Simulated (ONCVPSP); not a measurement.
# Pseudopotential generation for Ga: ONCV, LDA (Perdew-Wang 92)

Aim: build the potential from the settings below, then test how well it stands in for the atom: other configurations, scattering, ghost states and the plane-wave cutoff that it needs.

Program: ONCVPSP 4.0.1.1 (patched build). Reference atom: LDA (Perdew-Wang 92), scalar-relativistic, spherical and spin-unpolarised. All values are calculated.

## (1) The atom and the settings

The settings as typed:

```json
{"element": "gallium (Ga, Z = 31)", "type": "optimised norm-conserving Vanderbilt (ONCV)", "frozen core": "[Ar]", "valence charge": "13", "reference configuration": "3d10 4s2 4p0.5 (charge +0.5)", "partial waves": "4s: rc 1.65 bohr, ncon 4, nbas 9, qcut 3.6 1/bohr, 2 projectors, debl 2.1 Ha; 4p: rc 2.20 bohr, ncon 4, nbas 7, qcut 3.8 1/bohr, 3 projectors, debl 1.5 Ha; 3d: rc 1.10 bohr, ncon 4, nbas 9, qcut 11.7 1/bohr, 3 projectors, debl 1.4 Ha", "local potential": "polynomial inside 0.95 bohr (lpopt 1, dvloc0 0 Ha)", "core correction": "Teter function, fcfact 6, rcfact 1.4"}
```

An earlier all-electron run gives the scale for the radii.

All-electron outer shells of the reference configuration (LDA (PZ), scalar-relativistic, ld1.x):

```json
{"shell": "3s", "level (eV)": "-151.31", "outermost node (bohr)": "0.27", "outermost maximum (bohr)": "0.56"}
{"shell": "3p", "level (eV)": "-102.54", "outermost node (bohr)": "0.24", "outermost maximum (bohr)": "0.56"}
{"shell": "3d", "level (eV)": "-23.28", "outermost node (bohr)": "–", "outermost maximum (bohr)": "0.53"}
{"shell": "4s", "level (eV)": "-12.70", "outermost node (bohr)": "0.81", "outermost maximum (bohr)": "1.87"}
{"shell": "4p", "level (eV)": "-5.82", "outermost node (bohr)": "0.87", "outermost maximum (bohr)": "2.41"}
```

## (2) The generation run

File Ga.dat:

```
# ATOM AND REFERENCE CONFIGURATION
# atsym  z   nc   nv     iexc    psfile
  Ga 31.00    5    3  -001012      upf
#
#   n    l    f
    1    0    2.00
    2    0    2.00
    2    1    6.00
    3    0    2.00
    3    1    6.00
    3    2   10.00
    4    0    2.00
    4    1    0.50
#
# PSEUDOPOTENTIAL AND OPTIMIZATION
# lmax
    2
#
#   l,   rc,      ep,       ncon, nbas, qcut
    0    1.65    0.00    4    9    3.60
    1    2.20    0.00    4    7    3.80
    2    1.10    0.00    4    9   11.70
#
# LOCAL POTENTIAL
# lloc, lpopt,  rc(5),   dvloc0
    4    1    0.95    0.00
#
# VANDERBILT-KLEINMAN-BYLANDER PROJECTORs
# l, nproj, debl
    0    2    2.10
    1    3    1.50
    2    3    1.40
#
# MODEL CORE CHARGE
# icmod, fcfact, rcfact
    3    6.00    1.40
#
# LOG DERIVATIVE ANALYSIS
# epsh1, epsh2, depsh
   -2.00    5.00    0.02
#
# OUTPUT GRID
# rlmax, drl
    6.00    0.01
#
# TEST CONFIGURATIONS
# ncnf
    4
# nvcnf
#   n    l    f
    3
    3    2   10.00
    4    0    2.00
    4    1    1.00
#
    3
    3    2   10.00
    4    0    2.00
    4    1    0.00
#
    3
    3    2   10.00
    4    0    1.00
    4    1    0.00
#
    3
    3    2   10.00
    4    0    1.00
    4    1    2.00
#
```

Command:

```bash
$ oncvpsp.x < Ga.dat > Ga.out
```

What the program wrote to Ga.out (without the consistency checks and plot data):

```text
ONCVPSP  (Optimized Norm-Conservinng Vanderbilt PSeudopotential)
scalar-relativistic version 4.0.1.1, modified

#   n    l    f        energy (Ha)
    1    0    2.00    -3.7537889E+02
    2    0    2.00    -4.6448672E+01
    2    1    6.00    -4.0500880E+01
    3    0    2.00    -5.5607558E+00
    3    1    6.00    -3.7683201E+00
    3    2   10.00    -8.5559787E-01
    4    0    2.00    -4.6661556E-01
    4    1    0.50    -2.1378435E-01

Reference configufation results
  iterations    28
  all-electron total energy (Ha)   -1.94104413D+03

Begin loop to  construct optimized pseudo wave functions
and semi-local pseudopoentials for all angular momenta

   Wellstate for l =  0  n =  6
     eigenvalue =   1.6334
     asymptotic potential =   2.1334
     half-point radius =  4.1126

Calculating optimized projector #   1

 for l=   0

    Fraction of norm inside rc  0.245802
    Optimizing pswf for qcut=   3.59 a_B^-1,  ecut=   6.45 Ha
    Residual kinetic energy error=  2.18D-03 Ha

    Energy error per electron        Cutoff
         Ha          eV             Ha
         0.01000     0.27211        4.70
         0.00100     0.02721        7.85
         0.00010     0.00272       44.42
         0.00001     0.00027       81.44

Calculating optimized projector #   2

 for l=   0

    Fraction of norm inside rc  0.097507
    Optimizing pswf for qcut=   3.59 a_B^-1,  ecut=   6.45 Ha
    Residual kinetic energy error=  8.22D-03 Ha

    Energy error per electron        Cutoff
         Ha          eV             Ha
         0.01000     0.27211        6.33
         0.00100     0.02721       25.30
         0.00010     0.00272      104.42
         0.00001     0.00027      119.91

   Wellstate for l =  1  n =  6
     eigenvalue =   1.2862
     asymptotic potential =   1.7862
     half-point radius =  5.0615

   Wellstate for l =  1  n =  6
     eigenvalue =   2.7862
     asymptotic potential =   3.2862
     half-point radius =  3.5509

Calculating optimized projector #   1

 for l=   1

    Fraction of norm inside rc  0.272987
    Optimizing pswf for qcut=   3.80 a_B^-1,  ecut=   7.20 Ha
    Residual kinetic energy error=  1.86D-04 Ha

    Energy error per electron        Cutoff
         Ha          eV             Ha
         0.01000     0.27211        1.51
         0.00100     0.02721        4.68
         0.00010     0.00272        9.46
         0.00001     0.00027       26.66

Calculating optimized projector #   2

 for l=   1

    Fraction of norm inside rc  0.131499
    Optimizing pswf for qcut=   3.80 a_B^-1,  ecut=   7.20 Ha
    Residual kinetic energy error=  1.01D-03 Ha

    Energy error per electron        Cutoff
         Ha          eV             Ha
         0.01000     0.27211        3.09
         0.00100     0.02721        7.20
         0.00010     0.00272       15.02
         0.00001     0.00027       27.67

Calculating optimized projector #   3

 for l=   1

    Fraction of norm inside rc  0.159960
    Optimizing pswf for qcut=   3.80 a_B^-1,  ecut=   7.20 Ha
    Residual kinetic energy error=  1.98D-02 Ha

    Energy error per electron        Cutoff
         Ha          eV             Ha
         0.01000     0.27211        7.97
         0.00100     0.02721       20.30
         0.00010     0.00272       50.44
         0.00001     0.00027       57.44

   Wellstate for l =  2  n =  4
     eigenvalue =   0.5444
     asymptotic potential =   1.0444
     half-point radius =  3.2579

   Wellstate for l =  2  n =  5
     eigenvalue =   1.9444
     asymptotic potential =   2.4444
     half-point radius =  3.2315

Calculating optimized projector #   1

 for l=   2

    Fraction of norm inside rc  0.795637
    Optimizing pswf for qcut=  11.70 a_B^-1,  ecut=  68.45 Ha
    Residual kinetic energy error=  8.43D-04 Ha

    Energy error per electron        Cutoff
         Ha          eV             Ha
         0.01000     0.27211       58.04
         0.00100     0.02721       68.11
         0.00010     0.00272      233.32
         0.00001     0.00027      300.89

Calculating optimized projector #   2

 for l=   2

    Fraction of norm inside rc  0.060029
    Optimizing pswf for qcut=  11.70 a_B^-1,  ecut=  68.45 Ha
    Residual kinetic energy error=  2.41D-04 Ha

    Energy error per electron        Cutoff
         Ha          eV             Ha
         0.01000     0.27211       51.23
         0.00100     0.02721       62.45
         0.00010     0.00272       76.73
         0.00001     0.00027      172.57

Calculating optimized projector #   3

 for l=   2

    Fraction of norm inside rc  0.048770
    Optimizing pswf for qcut=  11.70 a_B^-1,  ecut=  68.45 Ha
    Residual kinetic energy error=  5.92D-04 Ha

    Energy error per electron        Cutoff
         Ha          eV             Ha
         0.01000     0.27211       54.59
         0.00100     0.02721       66.15
         0.00010     0.00272       94.21
         0.00001     0.00027      204.18

Construct Vanderbilt / Kleinmman-Bylander projectors

B matrix Hermiticity error, ll=   0
   1   2   -1.0343E-04

  Orthonormal projector coefficients  9.4521E+00  1.3596E+00

B matrix Hermiticity error, ll=   1
   1   2   -5.2133E-05
   1   3   -1.1303E-04
   2   3   -7.2460E-05

  Orthonormal projector coefficients  8.8976E+00  3.1849E+00  3.7184E-01

B matrix Hermiticity error, ll=   2
   1   2    1.8244E-04
   1   3   -3.3727E-04
   2   3    6.0341E-05

  Orthonormal projector coefficients -7.4458E+01 -1.5410E+01 -5.2617E+00

Model core correction analysis
  based on d2Exc/dn_idn_j

d2excae - all-electron derivatives

   -2.977579D-02   -6.676429D-03   -3.357104D-03
   -6.675597D-03   -3.237300D-02   -2.780091D-02
   -3.356683D-03   -2.778913D-02   -3.363466D-02

d2excps - pseudofunction derivatives with no core correction

   -4.862883D-02   -7.553760D-03   -3.608182D-03
   -7.552912D-03   -3.342431D-02   -2.831292D-02
   -3.607786D-03   -2.830130D-02   -3.387233D-02

rms 2nd derivative error    6.313906E-03

rmatch, rhocmatch    0.5444   48.6081

Teter function model core charge with specified parameters

d2excps - pseudofunction derivatives with core correction

   -3.431661D-02   -7.307364D-03   -3.521307D-03
   -7.306490D-03   -3.341029D-02   -2.830753D-02
   -3.520901D-03   -2.829591D-02   -3.387021D-02

rms 2nd derivative error    1.602567E-03

Pseudoatom total energy  -75.280483

Diagnostic tests using Vanderbilt-Kleinman-Bylander pseudopotentials
  1 or more projectors used as specified by nproj input data

   l    rcore       rmatch      e in        delta e   norm test  slope test

   0   1.6562013   1.7064872  -0.4666156  -0.0000012   1.0000184   1.0000054
   0   1.6562013   1.7064872   1.6333844   0.0000078   1.0000686   1.0000686

   1   2.2070704   2.2740819  -0.2137843   0.0000002   1.0000191   1.0000025
   1   2.2070704   2.2740819   1.2862157   0.0000005   1.0001449   1.0001449
   1   2.2070704   2.2740819   2.7862157   0.0000408   1.0001907   1.0001907

   2   1.1026824   1.1361622  -0.8555979  -0.0000142   1.0001946   1.0002121
   2   1.1026824   1.1361622   0.5444021  -0.0000008   1.0003516   1.0003516
   2   1.1026824   1.1361622   1.9444021   0.0000411   1.0004137   1.0004137

 Testing for bound ghosts
   n   l    E NL Schr. Eq   E Basis Diag.   E Cutoff

   1   0       -0.466617       -0.453871    126.29

   2   1       -0.213784       -0.205043     61.73

   3   2       -0.855612       -0.852716    456.04

 Testing for highly-localized positive-energy ghosts
       l    <radius>/rc     E Basis Diag.   E Cutoff

       0        0.244179        0.927697    126.29  WARNING - GHOST(+)

       1        0.741995        5.870565     61.73  WARNING - GHOST(+)

Test configuration 0

   n   l     f        eae           eps        diff
   1   0  2.0000 -375.37889071
   2   0  2.0000  -46.44867219
   2   1  6.0000  -40.50087951
   3   0  2.0000   -5.56075579
   3   1  6.0000   -3.76832011
   3   2 10.0000   -0.85559787   -0.85561203   -1.42D-05
   4   0  2.0000   -0.46661556   -0.46661672   -1.16D-06
   4   1  0.5000   -0.21378435   -0.21378419    1.57D-07

    Total energies and differences
      AE_ref= -1.94104413D+03  AE_tst= -1.94104413D+03  dif=  0.00D+00
      PS_ref= -7.52804828D+01  PS_tst= -7.52804828D+01  dif=  5.68D-14
      PSP excitation error= -5.68D-14

Test configuration 1

   n   l     f        eae           eps        diff
   1   0  2.0000 -375.23552841
   2   0  2.0000  -46.30634082
   2   1  6.0000  -40.35840439
   3   0  2.0000   -5.41814329
   3   1  6.0000   -3.62566127
   3   2 10.0000   -0.71319787   -0.71367767   -4.80D-04
   4   0  2.0000   -0.33700069   -0.33699737    3.32D-06
   4   1  1.0000   -0.10043957   -0.10043244    7.13D-06

    Total energies and differences
      AE_ref= -1.94104413D+03  AE_tst= -1.94112195D+03  dif= -7.78D-02
      PS_ref= -7.52804828D+01  PS_tst= -7.53583112D+01  dif= -7.78D-02
      PSP excitation error=  7.27D-06

Test configuration 2

   n   l     f        eae           eps        diff
   1   0  2.0000 -375.54539847
   2   0  2.0000  -46.61323029
   2   1  6.0000  -40.66569455
   3   0  2.0000   -5.72570955
   3   1  6.0000   -3.93332765
   3   2 10.0000   -1.02004809   -1.01928869    7.59D-04
   4   0  2.0000   -0.61200832   -0.61202630   -1.80D-05

    Total energies and differences
      AE_ref= -1.94104413D+03  AE_tst= -1.94090577D+03  dif=  1.38D-01
      PS_ref= -7.52804828D+01  PS_tst= -7.51420994D+01  dif=  1.38D-01
      PSP excitation error= -2.38D-05

Test configuration 3

   n   l     f        eae           eps        diff
   1   0  2.0000 -375.99646883
   2   0  2.0000  -47.05440791
   2   1  6.0000  -41.10772807
   3   0  2.0000   -6.17060971
   3   1  6.0000   -4.37812580
   3   2 10.0000   -1.46049178   -1.45667067    3.82D-03
   4   0  1.0000   -0.97284790   -0.97260899    2.39D-04

    Total energies and differences
      AE_ref= -1.94104413D+03  AE_tst= -1.94011573D+03  dif=  9.28D-01
      PS_ref= -7.52804828D+01  PS_tst= -7.43520572D+01  dif=  9.28D-01
      PSP excitation error= -3.19D-05

Test configuration 4

   n   l     f        eae           eps        diff
   1   0  2.0000 -375.30647541
   2   0  2.0000  -46.37423677
   2   1  6.0000  -40.42637249
   3   0  2.0000   -5.48868338
   3   1  6.0000   -3.69610892
   3   2 10.0000   -0.78177242   -0.78176070    1.17D-05
   4   0  1.0000   -0.37765261   -0.37755729    9.53D-05
   4   1  2.0000   -0.12842214   -0.12840359    1.85D-05

    Total energies and differences
      AE_ref= -1.94104413D+03  AE_tst= -1.94087890D+03  dif=  1.65D-01
      PS_ref= -7.52804828D+01  PS_tst= -7.51152803D+01  dif=  1.65D-01
      PSP excitation error=  2.08D-05
```

Run time: 7.4 s. Hardware: 1 thread of Neoverse-N1, shared host.

All-electron and pseudo partial waves u(r) = r·R(r), from the program's wave files:

| r (bohr) | 4s AE | 4s PS |
| --- | --- | --- |
| 0.110 | 0.1608 | 0.0126 |
| 0.220 | 0.0985 | 0.0294 |
| 0.330 | -0.1686 | 0.0520 |
| 0.440 | -0.3145 | 0.0814 |
| 0.550 | -0.3071 | 0.1192 |
| 0.660 | -0.2020 | 0.1676 |
| 0.770 | -0.0530 | 0.2260 |
| 0.880 | 0.1051 | 0.2911 |
| 0.990 | 0.2530 | 0.3599 |
| 1.100 | 0.3818 | 0.4316 |
| 1.210 | 0.4881 | 0.5051 |
| 1.320 | 0.5721 | 0.5756 |
| 1.430 | 0.6354 | 0.6356 |
| 1.540 | 0.6802 | 0.6802 |
| 1.650 | 0.7092 | 0.7092 |
| 1.760 | 0.7247 | 0.7247 |
| 1.870 | 0.7291 | 0.7291 |
| 1.980 | 0.7245 | 0.7245 |
| 2.090 | 0.7126 | 0.7126 |
| 2.200 | 0.6949 | 0.6949 |
| 2.310 | 0.6729 | 0.6729 |
| 2.420 | 0.6476 | 0.6475 |
| 2.530 | 0.6199 | 0.6199 |
| 2.640 | 0.5907 | 0.5907 |
| 2.750 | 0.5607 | 0.5606 |
| 2.860 | 0.5302 | 0.5302 |

Densities times 4π (e/bohr³); a dash where the program caps the true core:

| r (bohr) | pseudo valence | true core | model core |
| --- | --- | --- | --- |
| 0.110 | 0.8645 | – | 273 |
| 0.330 | 29.85 | 119.3 | 159.4 |
| 0.550 | 47.89 | 47.63 | 51.02 |
| 0.770 | 20.8 | 16.64 | 7.426 |
| 0.990 | 6.696 | 4.519 | 0.2561 |
| 1.210 | 2.976 | 1.14 | 0.00419 |
| 1.430 | 1.541 | 0.2835 | 0.0009567 |
| 1.650 | 0.902 | 0.0708 | 0.0002713 |
| 1.870 | 0.57 | 0.01787 | 7.712e-06 |
| 2.090 | 0.3759 | 0.004569 | 2.724e-05 |
| 2.310 | 0.2532 | 0.001184 | 0 |
| 2.530 | 0.1724 | 0.0003101 | 0 |
| 2.750 | 0.1179 | 8.205e-05 | 0 |

## (3) The configuration tests of the same run

The tests as a table, with energies relative to 3d10 4s2 4p0.5.

| valence configuration | charge | ΔE all-electron (eV) | error AE − PS (meV) |
| --- | --- | --- | --- |
| 3d10 4s2 4p1 | 0 | -2.118 | +0.2 |
| 3d10 4s2 4p0 | +1 | 3.765 | -0.6 |
| 3d10 4s1 4p0 | +2 | 25.263 | -0.9 |
| 3d10 4s1 4p2 | 0 | 4.496 | +0.6 |

## (4) Logarithmic derivatives

Taken from the files of the generation run. The phase is arctan(r·R′/R) of the radial function R, unwrapped, with energies in Ha. A pole is an energy at which the radial function vanishes at the test radius. The pseudo phase is shifted by a multiple of π to meet the all-electron one at the reference energy. Levels narrower than the energy grid can be missing from the poles. The last column is the largest difference on the grid between −0.5 and +0.5 Ha.

| channel | radius (bohr) | reference (Ha) | poles AE | poles PS | window around the reference with phases within 0.05 rad (Ha) | largest difference near zero (rad) |
| --- | --- | --- | --- | --- | --- | --- |
| s | 1.68 | -0.47 | 2.83 | 0.92, 2.83 | below 0.9 | 0.001 |
| p | 2.23 | -0.21 | 1.23 | 1.23 | the whole range | 0.000 |
| d | 1.12 | -0.86 | 0.30 | 0.30 | the whole range | 0.000 |

Phases (rad) along the scan:

| E (Ha) | s AE | s PS | p AE | p PS |
| --- | --- | --- | --- | --- |
| -1.98 | 0.939 | 0.933 | 1.225 | 1.224 |
| -1.62 | 0.774 | 0.769 | 1.156 | 1.155 |
| -1.26 | 0.501 | 0.498 | 1.038 | 1.038 |
| -0.90 | 0.068 | 0.067 | 0.795 | 0.795 |
| -0.54 | -0.447 | -0.447 | 0.183 | 0.183 |
| -0.18 | -0.840 | -0.840 | -0.744 | -0.744 |
| 0.18 | -1.081 | -1.082 | -1.199 | -1.199 |
| 0.54 | -1.230 | -1.232 | -1.392 | -1.393 |
| 0.90 | -1.329 | -1.340 | -1.500 | -1.500 |
| 1.26 | -1.399 | -4.540 | -1.576 | -1.576 |
| 1.62 | -1.452 | -4.593 | -1.642 | -1.642 |
| 1.98 | -1.494 | -4.636 | -1.711 | -1.711 |
| 2.34 | -1.530 | -4.671 | -1.803 | -1.803 |
| 2.70 | -1.561 | -4.702 | -1.963 | -1.963 |
| 3.06 | -1.589 | -4.730 | -2.368 | -2.369 |
| 3.42 | -1.617 | -4.757 | -3.477 | -3.480 |
| 3.78 | -1.644 | -4.784 | -4.179 | -4.184 |
| 4.14 | -1.673 | -4.813 | -4.407 | -4.413 |
| 4.50 | -1.705 | -4.846 | -4.512 | -4.519 |
| 4.86 | -1.742 | -4.884 | -4.574 | -4.585 |

## (5) Plane-wave cutoff and ghosts

From the same output: the cutoffs (Ha) at which the residual kinetic energy of the hardest occupied pseudo-wave falls to 1 and 0.1 mHa per electron are 68 Ha and 233 Ha.

The program's own ghost test: no bound ghost flagged; GHOST(+) flagged for s at 25.2 eV, p at 159.7 eV.

Cutoff (Ha) at which the first wave of each channel reaches a given error (Ha per electron):

| error | s | p | d |
| --- | --- | --- | --- |
| 1.0e-02 | 4.7 | 1.5 | 58.0 |
| 3.2e-03 | 6.0 | 2.1 | 62.6 |
| 1.0e-03 | 7.8 | 4.7 | 68.1 |
| 3.2e-04 | 17.4 | 6.6 | 122.0 |
| 1.0e-04 | 44.4 | 9.5 | 233.3 |
| 3.2e-05 | 73.3 | 22.1 | 257.5 |
| 1.0e-05 | 81.4 | 26.7 | 300.9 |

## (6) Results

```
                                                quantity                       value
  cutoffs for 1 and 0.1 mHa per electron, occupied waves            68 Ha and 233 Ha
                                            bound ghosts                  none found
                                          GHOST(+) flags     s at 25 eV, p at 160 eV
                            largest test error (AE − PS)  -0.9 meV, for 3d10 4s1 4p0
largest phase difference near zero energy, channels read                   0.001 rad
 rms error of d²Exc/dn², without and with the model core           6.31 and 1.60 mHa
```

The worst unpolarised test, 3d10 4s1 4p0, is off by 0.9 meV on 25.3 eV; by total energies transferability rates as very good. It counts as very hard, with 68 Ha needed at the looser tolerance. The tighter tolerance needs 233 Ha, and converged work needs a cutoff nearer that. At the looser tolerance the 3d wave is the slowest; 4s needs 8 Ha. No bound ghost shows below the valence levels. Near zero energy the phases of the channels with partial waves agree within 0.001 rad. The pseudo curves have a pole with no partner nearby in the atom's: s at 0.92 Ha. All of this concerns the isolated atom, not yet a solid.
